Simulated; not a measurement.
# SrZrC4: one candidate structure, part 3 of 3

Where does SrZrC4 go from the start given, RbAlF4 type (P4/mmm, No. 123)?

DFT PBE, scalar-relativistic, plane waves, PAW. Earlier steps stand in the parts before.

**4. Relaxing cell and atoms**

The input, input.yaml:

```yaml
crystal:
  lattice:
    - [4.2770007649, 0.0, 0.0]
    - [0.0, 4.2770007649, 0.0]
    - [0.0, 0.0, 5.9279049807]
  atoms:
    - { symbol: Sr, position: [0.5, 0.5, 0.5] }
    - { symbol: Zr, position: [0.0, 0.0, 0.0] }
    - { symbol: C, position: [0.5, 0.0, 0.0] }
    - { symbol: C, position: [0.0, 0.5, 0.0] }
    - { symbol: C, position: [0.0, 0.0, 0.3937217431] }
    - { symbol: C, position: [0.0, 0.0, 0.6062782569] }
basis:
  ecutwfc: 420
kpoints:
  mp_grid: { grid: [10, 10, 6] }
hamiltonian:
  xc: pbe
scf:
  occupations: { method: gaussian, width: 0.1 }
output:
  forces: true
  stress: true
  eigenvalues: true
relax:
  adjacent_minimum: "off"
  f_tol: 0.01
  max_steps: 80
  cell: { stress_tol: 0.05 }
```

Launch:

```sh
dft run input.yaml --threads 1 --pin off --max-ram 2560MiB --backend cpu --events-out ev --progress --plain --runs-dir out
```

What it wrote:

```text
Warning: RAYON_NUM_THREADS=1 ignored (pool sized by the plan → 1); use --threads N
Engine: dft, aarch64-unknown-linux-gnu
Pseudopotentials: kind: paw
Pseudopotential: Sr, paw, valence charge 10, recommended cutoff 420 eV (normal), Sr.paw
Pseudopotential: Zr, paw, valence charge 12, recommended cutoff 420 eV (normal), Zr.paw
Pseudopotential: C, paw, valence charge 4, recommended cutoff 420 eV (normal), C.paw
Functional definition: PBE
  parameter kappa = 0.804
  parameter beta = 0.06672455060314922
  exchange = pbe_x(kappa = kappa, mu = beta*pi^2/3)
  correlation = pbe_c(beta = beta)
Crystal: 6 atoms, lattice volume = 108.438 Å³
Basis set: ecut = 420 eV, 2107 PW (Γ), exchange–correlation on 60×60×80 points (8 copies of the dense FFT grid, shifted against one another)
Bands: 25, of which v1, the nominal top of the filled ones, is band 19 counted from 1 (18 counted from 0)
Symmetry: 16 space group operations
Space group: P4/mmm (ITA 123), of the structure as read, at distance tolerance 4.8e-5 Å
k-points: 84 of 600
Non-local potential: Sr, projectors of the file, l = 0: 3, l = 1: 2, l = 2: 2
Non-local potential: Zr, projectors of the file, l = 0: 3, l = 1: 2, l = 2: 2, l = 3: 2
Non-local potential: C, projectors of the file, l = 0: 2, l = 1: 2, l = 2: 1
PAW form: soft (Blöchl's): semilocal exchange-correlation on the pseudo side does not see the compensation charge
PAW one-centre angular grid: Sr, 110 points (default); XC on 64 Gauss nodes
PAW one-centre angular grid: Zr, 590 points (default); XC on 64 Gauss nodes
PAW one-centre angular grid: C, 110 points (default); XC on 64 Gauss nodes
Initial density: superposition of atomic densities (neutral atoms: chi_scale 0, normalization atom), corrected by the library's trained network
Initial wavefunctions: pseudopotential atomic-orbital guess
Functional: x = pbe(κ = 0.804, μ = 0.2195149727645171), c = pbe(β = 0.06672455060314922)
SCF iter   1: F=—  HF=-8726.073858 eV  |F-HF|=—  |Δ(HF+E_count)|=         —  Δρ=6.37e-3  dr2=4.56e-2  ethr=1.77e-3  ⟨swp⟩=9.3  Hψ=12767  notcnv=0  defer=5
preconditioner: auto → Kerker (q_TF=auto, 2.291 Å⁻¹)  [metal: Δε(μ)=0.026 eV  Ē_g=10.191 eV  σ=0.100 eV  W_gap=0.14  n_scr=20 (ndim 8)  ℏωp=18.9 eV  f_vac=0.000  D(μ)=2.98/eV (n_scr^D=20)]
SCF iter   2: F=—  HF=-8726.071945 eV  |F-HF|=—  |Δ(HF+E_count)|=   1.91e-3  Δρ=3.65e-3  dr2=2.27e-2  ethr=1.20e-4  ⟨swp⟩=1.4  Hψ=2840  notcnv=0  defer=6
SCF iter   3: F=—  HF=-8726.068501 eV  |F-HF|=—  |Δ(HF+E_count)|=   3.44e-3  Δρ=9.23e-4  dr2=3.17e-3  ethr=5.98e-5  ⟨swp⟩=2.0  Hψ=2613  notcnv=0  defer=6
SCF iter   4: F=—  HF=-8726.067883 eV  |F-HF|=—  |Δ(HF+E_count)|=   6.18e-4  Δρ=3.88e-4  dr2=7.78e-4  ethr=8.33e-6  ⟨swp⟩=2.0  Hψ=2633  notcnv=0  defer=6
SCF iter   5: F=—  HF=-8726.067706 eV  |F-HF|=—  |Δ(HF+E_count)|=   1.77e-4  Δρ=1.62e-4  dr2=9.79e-5  ethr=2.05e-6  ⟨swp⟩=2.6  Hψ=2895  notcnv=0  defer=8
SCF iter   6: F=—  HF=-8726.067853 eV  |F-HF|=—  |Δ(HF+E_count)|=   1.47e-4  Δρ=5.54e-5  dr2=5.56e-6  ethr=2.58e-7  ⟨swp⟩=2.1  Hψ=2838  notcnv=0  defer=26
SCF iter   7: F=—  HF=-8726.067856 eV  |F-HF|=—  |Δ(HF+E_count)|=   3.19e-6  Δρ=1.74e-5  dr2=5.83e-7  ethr=1.46e-8  ⟨swp⟩=2.1  Hψ=3320  notcnv=0  defer=28
SCF iter   8: F=-8726.067856 eV  HF=-8726.067856 eV  |F-HF|=1.60e-8  |Δ(HF+E_count)|=   4.08e-7  Δρ=5.29e-6  dr2=5.82e-8  ethr=2.63e-10  ⟨swp⟩=12.0  Hψ=11263  notcnv=0
SCF 1 converged in 8 iterations: F = -8726.067856 eV  dr2 = 5.82e-8
relax step   1: F+E_penalty+E_count = -8726.06785613 eV  Δ(F+E_penalty+E_count) = +0.000e0 eV  max|allowed force component| = 1.192e-2 eV/Å  Δτ_max = 0.0000 Å  P = +0.170 GPa  Ω = 108.438 Å³  (8 SCF iters, dr2 threshold 1.00e-7 eV, accepted)
Crystal: 6 atoms, lattice volume = 108.746 Å³
Basis set: ecut = 420 eV, 2123 PW (Γ), exchange–correlation on 60×60×80 points (8 copies of the dense FFT grid, shifted against one another)
Initial density: handed on by an earlier stage of this run
Initial wavefunctions: those handed on with the density
iter 1 solved again at ethr=1.94e-7 eV; its pass at ethr=3.10e-3 eV (dr2=7.38e-5 eV) is discarded
SCF iter   1: F=—  HF=-8726.067463 eV  |F-HF|=—  |Δ(HF+E_count)|=         —  Δρ=2.07e-4  dr2=6.64e-5  ethr=1.94e-7  ⟨swp⟩=2.1  Hψ=11329  notcnv=0
preconditioner: auto → Kerker (q_TF=auto, 2.290 Å⁻¹)  [metal: Δε(μ)=0.016 eV  Ē_g=10.151 eV  σ=0.100 eV  W_gap=0.09  n_scr=20 (ndim 8)  ℏωp=18.8 eV  f_vac=0.000  D(μ)=2.93/eV (n_scr^D=20)]
SCF iter   2: F=—  HF=-8726.067619 eV  |F-HF|=—  |Δ(HF+E_count)|=   1.56e-4  Δρ=1.12e-4  dr2=2.12e-5  ethr=1.75e-7  ⟨swp⟩=1.0  Hψ=2100  notcnv=0
SCF iter   3: F=—  HF=-8726.067614 eV  |F-HF|=—  |Δ(HF+E_count)|=   5.44e-6  Δρ=2.12e-5  dr2=8.41e-7  ethr=5.57e-8  ⟨swp⟩=2.0  Hψ=2972  notcnv=0
iter 4 did not close the SCF: its close was put off for the readings that it lacked (scf_convergence_deferred on its scf_iter line)
SCF iter   4: F=-8726.067614 eV  HF=-8726.067614 eV  |F-HF|=1.38e-8  |Δ(HF+E_count)|=   2.02e-7  Δρ=6.17e-6  dr2=8.34e-8  ethr=2.21e-9  ⟨swp⟩=2.0  Hψ=2775  notcnv=0
iter 5 did not close the SCF: its close was put off for the readings that it lacked (scf_convergence_deferred on its scf_iter line)
SCF iter   5: F=-8726.067614 eV  HF=-8726.067614 eV  |F-HF|=4.82e-9  |Δ(HF+E_count)|=   3.90e-8  Δρ=2.05e-6  dr2=1.46e-8  ethr=2.19e-10  ⟨swp⟩=2.0  Hψ=2639  notcnv=0
SCF iter   6: F=-8726.067614 eV  HF=-8726.067614 eV  |F-HF|=5.57e-10  |Δ(HF+E_count)|=  6.55e-10  Δρ=7.12e-7  dr2=1.41e-9  ethr=3.83e-11  ⟨swp⟩=3.1  Hψ=7464  notcnv=0
SCF 2 converged in 6 iterations: F = -8726.067614 eV  dr2 = 1.41e-9
relax step   2: F+E_penalty+E_count = -8726.06761400 eV  Δ(F+E_penalty+E_count) = +2.421e-4 eV  max|allowed force component| = 1.068e-2 eV/Å  Δτ_max = 0.0008 Å  P = -0.047 GPa  Ω = 108.746 Å³  energy of the carried Pulay correction = -3.589e-4 eV  (6 SCF iters, dr2 threshold 8.66e-8 eV, accepted)
Crystal: 6 atoms, lattice volume = 108.675 Å³
Basis set: ecut = 420 eV, 2115 PW (Γ), exchange–correlation on 60×60×80 points (8 copies of the dense FFT grid, shifted against one another)
iter 1 solved again at ethr=1.05e-8 eV; its pass at ethr=3.10e-3 eV (dr2=3.99e-6 eV) is discarded
SCF iter   1: F=—  HF=-8726.067546 eV  |F-HF|=—  |Δ(HF+E_count)|=         —  Δρ=5.14e-5  dr2=3.86e-6  ethr=1.05e-8  ⟨swp⟩=3.0  Hψ=11506  notcnv=0
preconditioner: auto → Kerker (q_TF=auto, 2.290 Å⁻¹)  [metal: Δε(μ)=0.015 eV  Ē_g=10.152 eV  σ=0.100 eV  W_gap=0.09  n_scr=20 (ndim 8)  ℏωp=18.8 eV  f_vac=0.000  D(μ)=2.93/eV (n_scr^D=20)]
SCF iter   2: F=—  HF=-8726.067713 eV  |F-HF|=—  |Δ(HF+E_count)|=   1.67e-4  Δρ=2.90e-5  dr2=1.29e-6  ethr=1.02e-8  ⟨swp⟩=2.0  Hψ=3224  notcnv=0
SCF iter   3: F=—  HF=-8726.067713 eV  |F-HF|=—  |Δ(HF+E_count)|=   3.14e-7  Δρ=5.95e-6  dr2=5.00e-8  ethr=3.38e-9  ⟨swp⟩=2.0  Hψ=2930  notcnv=0
iter 4 did not close the SCF: its close was put off for the readings that it lacked (scf_convergence_deferred on its scf_iter line)
SCF iter   4: F=-8726.067713 eV  HF=-8726.067713 eV  |F-HF|=1.50e-9  |Δ(HF+E_count)|=   1.16e-8  Δρ=1.84e-6  dr2=1.04e-8  ethr=1.31e-10  ⟨swp⟩=2.2  Hψ=2799  notcnv=0
iter 5 did not close the SCF: its close was put off for the readings that it lacked (scf_convergence_deferred on its scf_iter line)
SCF iter   5: F=-8726.067713 eV  HF=-8726.067713 eV  |F-HF|=6.73e-10  |Δ(HF+E_count)|=   2.02e-9  Δρ=7.83e-7  dr2=1.85e-9  ethr=2.73e-11  ⟨swp⟩=2.1  Hψ=2806  notcnv=0
SCF iter   6: F=-8726.067713 eV  HF=-8726.067713 eV  |F-HF|=1.35e-10  |Δ(HF+E_count)|=  1.04e-10  Δρ=2.70e-7  dr2=2.43e-10  ethr=4.86e-12  ⟨swp⟩=2.8  Hψ=7072  notcnv=0
SCF 3 converged in 6 iterations: F = -8726.067713 eV  dr2 = 2.43e-10
relax step   3: F+E_penalty+E_count = -8726.06771286 eV  Δ(F+E_penalty+E_count) = -9.886e-5 eV  max|allowed force component| = 1.263e-3 eV/Å  Δτ_max = 0.0003 Å  P = +0.001 GPa  Ω = 108.675 Å³  energy of the carried Pulay correction = -2.762e-4 eV  (6 SCF iters, dr2 threshold 1.46e-8 eV, accepted)
Initial wavefunctions: pseudopotential atomic-orbital guess (no wavefunctions were taken with the density)
iter 1 solved again at ethr=1.44e-6 eV; its pass at ethr=3.10e-3 eV (dr2=5.47e-4 eV) is discarded
SCF iter   1: F=—  HF=-8726.067827 eV  |F-HF|=—  |Δ(HF+E_count)|=         —  Δρ=8.70e-6  dr2=1.75e-8  ethr=1.44e-6  ⟨swp⟩=3.4  Hψ=17951  notcnv=0
eigensolver tolerance schedule: the retry pair's looser diagonalisation over-reported the residual by 31323.02 of it (diagonalisation noise at an unbounded share of the residual, at the tolerance the schedule requests for it); recorded, not acted on — ethr = c·dr2/N_el stays at c = 1.0e-1
preconditioner: auto → Kerker (q_TF=auto, 2.290 Å⁻¹)  [metal: Δε(μ)=0.016 eV  Ē_g=10.152 eV  σ=0.100 eV  W_gap=0.09  n_scr=20 (ndim 8)  ℏωp=18.8 eV  f_vac=0.000  D(μ)=2.93/eV (n_scr^D=20)]
SCF iter   2: F=—  HF=-8726.067996 eV  |F-HF|=—  |Δ(HF+E_count)|=   1.69e-4  Δρ=4.35e-6  dr2=4.19e-9  ethr=4.59e-11  ⟨swp⟩=4.8  Hψ=6678  notcnv=0
SCF iter   3: F=—  HF=-8726.067996 eV  |F-HF|=—  |Δ(HF+E_count)|=   8.26e-9  Δρ=2.27e-6  dr2=1.09e-9  ethr=1.10e-11  ⟨swp⟩=2.1  Hψ=2850  notcnv=0
SCF iter   4: F=—  HF=-8726.067996 eV  |F-HF|=—  |Δ(HF+E_count)|=   3.14e-9  Δρ=3.24e-7  dr2=8.49e-11  ethr=2.88e-12  ⟨swp⟩=2.0  Hψ=3041  notcnv=0
iter 5 did not close the SCF: its close was put off for the readings that it lacked (scf_convergence_deferred on its scf_iter line)
SCF iter   5: F=-8726.067996 eV  HF=-8726.067996 eV  |F-HF|=1.27e-11  |Δ(HF+E_count)|=  2.55e-11  Δρ=9.62e-8  dr2=2.19e-11  ethr=1.00e-12  ⟨swp⟩=1.0  Hψ=2100  notcnv=0
iter 6 did not close the SCF: its close was put off for the readings that it lacked (scf_convergence_deferred on its scf_iter line)
SCF iter   6: F=-8726.067996 eV  HF=-8726.067996 eV  |F-HF|=0.00e0  |Δ(HF+E_count)|=  5.46e-12  Δρ=2.38e-8  dr2=2.03e-12  ethr=1.00e-12  ⟨swp⟩=1.0  Hψ=2100  notcnv=0
iter 7 did not close the SCF: its close was put off for the readings that it lacked (scf_convergence_deferred on its scf_iter line)
SCF iter   7: F=-8726.067996 eV  HF=-8726.067996 eV  |F-HF|=3.64e-12  |Δ(HF+E_count)|=  1.82e-12  Δρ=1.35e-8  dr2=1.81e-13  ethr=1.00e-12  ⟨swp⟩=1.0  Hψ=2100  notcnv=0
iter 8 did not close the SCF: its close was put off for the readings that it lacked (scf_convergence_deferred on its scf_iter line)
SCF iter   8: F=-8726.067996 eV  HF=-8726.067996 eV  |F-HF|=1.82e-12  |Δ(HF+E_count)|=    0.00e0  Δρ=8.85e-9  dr2=6.54e-14  ethr=1.00e-12  ⟨swp⟩=1.0  Hψ=2100  notcnv=0
SCF iter   9: F=-8726.067996 eV  HF=-8726.067996 eV  |F-HF|=3.64e-12  |Δ(HF+E_count)|=  5.46e-12  Δρ=4.13e-9  dr2=1.18e-14  ethr=1.00e-12  ⟨swp⟩=2.7  Hψ=5529  notcnv=0
SCF 4 converged in 9 iterations: F = -8726.067996 eV  dr2 = 1.18e-14
relax step   4: F+E_penalty+E_count = -8726.06799647 eV  Δ(F+E_penalty+E_count) = -2.836e-4 eV  max|allowed force component| = 1.089e-3 eV/Å  Δτ_max = 0.0000 Å  P = +0.005 GPa  Ω = 108.675 Å³  stress off target by 9.32e-3 GPa  SCF on the basis re-selected at this cell (its energy is not comparable with the rows above)  (9 SCF iters)
basis re-selected at this cell: Δ(F+E_penalty+E_count) = -2.836e-4 eV, ΔP = +0.004 GPa vs the last step (what re-selecting the basis moved, of the pressure what is left beyond the Pulay correction that the steps carried, after the strain that the cell walked since its last selection, with what the two solves' SCF thresholds leave and, on support functions, any second-order correction that the steps lacked; it is no measure of the basis error at this ecutwfc). This SCF's stress stands 9.32e-3 GPa from its target on what of the cell is left free (relax.cell.stress_tol is 5.00e-2 GPa) and its largest allowed force component is 1.09e-3 eV/Å (relax.f_tol is 1.00e-2 eV/Å): within both
SCF converged after 9 iterations
Free energy (F): -8726.067996 eV
Harris-Foulkes:  -8726.067996 eV  (|F-HF|=3.64e-12)
Internal energy: -8726.053347 eV  (E = F + TS)
E sigma→0 (E₀):  -8726.060672 eV
Entropy (-TS):   -0.014649 eV (-2.442 meV/atom)
Fermi energy:    6.528604 eV
--- Per-component energies (eV) ---
  E_band       = -273.601535
  E_kinetic    = 912.910020
  E_local      = -2076.694781  (includes V_loc(G=0)·N_el)
  E_nonlocal   = 392.390685
  E_hartree    = 611.662983
  E_xc         = -521.071951
  E_vxc        = -582.506778  (∫ρ·V_xc dr)
  E_paw        = -6041.950254  (= ΣΔE_a)
  E_vpaw       = -143.026691  (= ΣTr[D̂ρ^β])
  E_aug_tail   = 0.000044  (compensation charges beyond the density's cutoff)
  E_ewald      = -2003.300094
  E_smearing   = -0.014649  (= −TS)
  E_closure    = -0.000000  (closes the sum)
  Σ components = -8726.067996   (vs F -8726.067996, Δ=0.00e0)
--- Forces (eV/Å), atoms counted from 1 ---
  atom   1  Sr    -0.00000000    -0.00000000     0.00000000
  atom   2  Zr     0.00000000    -0.00000000     0.00000000
  atom   3  C      0.00000000     0.00000000     0.00000000
  atom   4  C      0.00000000    -0.00000000     0.00000000
  atom   5  C      0.00000000     0.00000000    -0.00108871
  atom   6  C     -0.00000000    -0.00000000     0.00108871
  max |Σ_I F_I| component: 2.17e-19 eV/Å
--- Stress (GPa, compression-positive) ---
        0.009321       0.000000      -0.000000
        0.000000       0.009321      -0.000000
       -0.000000      -0.000000      -0.003746
  P = ⅓ Tr σ = 0.0050 GPa (0.050 kbar)
--- Band table (eV; the first three rows and the last of 84) ---
  k-point 0: bands = ["-40.5114", "-28.9334", "-18.8092", "-18.8092", "-18.6779", "-10.8831", "-10.8453", "-10.8453", "-7.1848", "-3.1417", "-2.0718", "1.6471", "3.0672", "3.9057", "3.9057", "6.4263", "6.4659", "6.4659", "7.2031", "7.8368", "7.8368", "8.4914", "8.4914", "9.1316", "9.3644"]
  k-point 1: bands = ["-40.5114", "-28.9334", "-18.8092", "-18.8092", "-18.6783", "-10.8849", "-10.8454", "-10.8454", "-7.1653", "-3.1456", "-2.0703", "1.3942", "3.2832", "3.8729", "3.8729", "6.3616", "6.3616", "6.4962", "7.0822", "8.1643", "8.1643", "8.5045", "8.5045", "9.3433", "9.3799"]
  k-point 2: bands = ["-40.5114", "-28.9334", "-18.8091", "-18.8091", "-18.6792", "-10.8883", "-10.8454", "-10.8454", "-7.1256", "-3.1551", "-2.0675", "1.0342", "3.5347", "3.8098", "3.8098", "6.2207", "6.2207", "6.7051", "6.8864", "8.4347", "8.4347", "9.0386", "9.0386", "9.4119", "9.7364"]
  k-point 83: bands = ["-40.5100", "-28.9240", "-18.8625", "-18.8625", "-18.6685", "-10.9407", "-10.9407", "-10.8631", "-7.0309", "-1.0251", "-1.0251", "0.8807", "2.9445", "2.9445", "3.3638", "3.8281", "3.9050", "4.7414", "6.1343", "6.1343", "8.7678", "8.7678", "9.1452", "10.3991", "11.9829"]
--- Relaxed structure (3 steps of the walk, 3 accepted, 1 SCFs on fresh bases) ---
  F+E_penalty+E_count = -8726.06799647 eV   max|allowed force component| = 1.089e-3 eV/Å   (the final SCF, on the basis selected at the relaxed cell)
  cell:  # Å, volume = 108.6750 Å³
    - [4.2798090170523455, 3.022905464994682e-34, -1.6841901876398942e-33]
    - [3.022905464994682e-34, 4.2798090170523455, -4.9662018353484065e-34]
    - [-2.334280480772845e-33, -6.88313475099685e-34, 5.933087106608655]
  atoms:
    - { symbol: Sr, position: [0.5, 0.5, 0.4999999999999999] }
    - { symbol: Zr, position: [-4.821807155161543e-35, -3.0518323444433286e-35, -6.096601165816237e-21] }
    - { symbol: C, position: [0.5, 5.408867123437024e-35, -6.096601165816222e-21] }
    - { symbol: C, position: [1.545704710478141e-35, 0.5, -6.096601165816237e-21] }
    - { symbol: C, position: [-1.0048179981344397e-35, -2.4889583673702087e-35, 0.3938077901332485] }
    - { symbol: C, position: [-1.5676919752075617e-35, -2.62967686163849e-35, 0.6061922098667513] }
```

Run time: 56 s. Hardware: 1 thread of Arm Neoverse V1, shared host; peak memory 0.49 GiB.

Step by step:

```csv
step,energy from step 1 (eV/cell),largest force component (eV/Å),pressure (GPa),volume (Å³)
1,0.0000,0.0119,0.17,108.44
2,0.0002,0.0107,-0.05,108.75
3,0.0001,0.0013,0.00,108.67
4,-0.0001,0.0011,0.00,108.67
```

Step 1 is the start. Step 4 repeats the geometry before it on a plane-wave basis chosen anew for that cell, so its energy need not be comparable with the rows above.

|  | before | after | change |
| --- | --- | --- | --- |
| a (Å) | 4.277 | 4.280 | +0.1 % |
| b (Å) | 4.277 | 4.280 | +0.1 % |
| c (Å) | 5.928 | 5.933 | +0.1 % |
| volume (Å³/atom) | 18.07 | 18.11 | +0.2 % |
| shortest distance (Å) | 1.260 | 1.260 | 0.0 % |
| space group (0.01 Å) | P4/mmm | P4/mmm | same |

Forces and stress were held to the start's 16 operations: a distortion of lower symmetry was not tested.

**5. Results**

The summary covers parts 1 to 3. Changes of volume or cell count from the first structure of part 1.

Formation energies count from the elements, computed with the same settings in runs not shown here.

| quantity | value |
| --- | --- |
| cell | a = 4.280 Å, b = 4.280 Å, c = 5.933 Å, α = 90.00°, β = 90.00°, γ = 90.00° |
| space group | P4/mmm (No. 123) |
| volume | 18.11 Å³/atom |
| gap on the mesh | none (metal) |
| formation energy from the elements | +0.962 eV/atom |

What this shows: The space group stayed P4/mmm, and from the first guess the volume went from 12.15 to 18.11 Å³/atom. The formation energy of +0.96 eV/atom is positive, so the elements lie lower than this structure; another structure of the compound can lie lower.
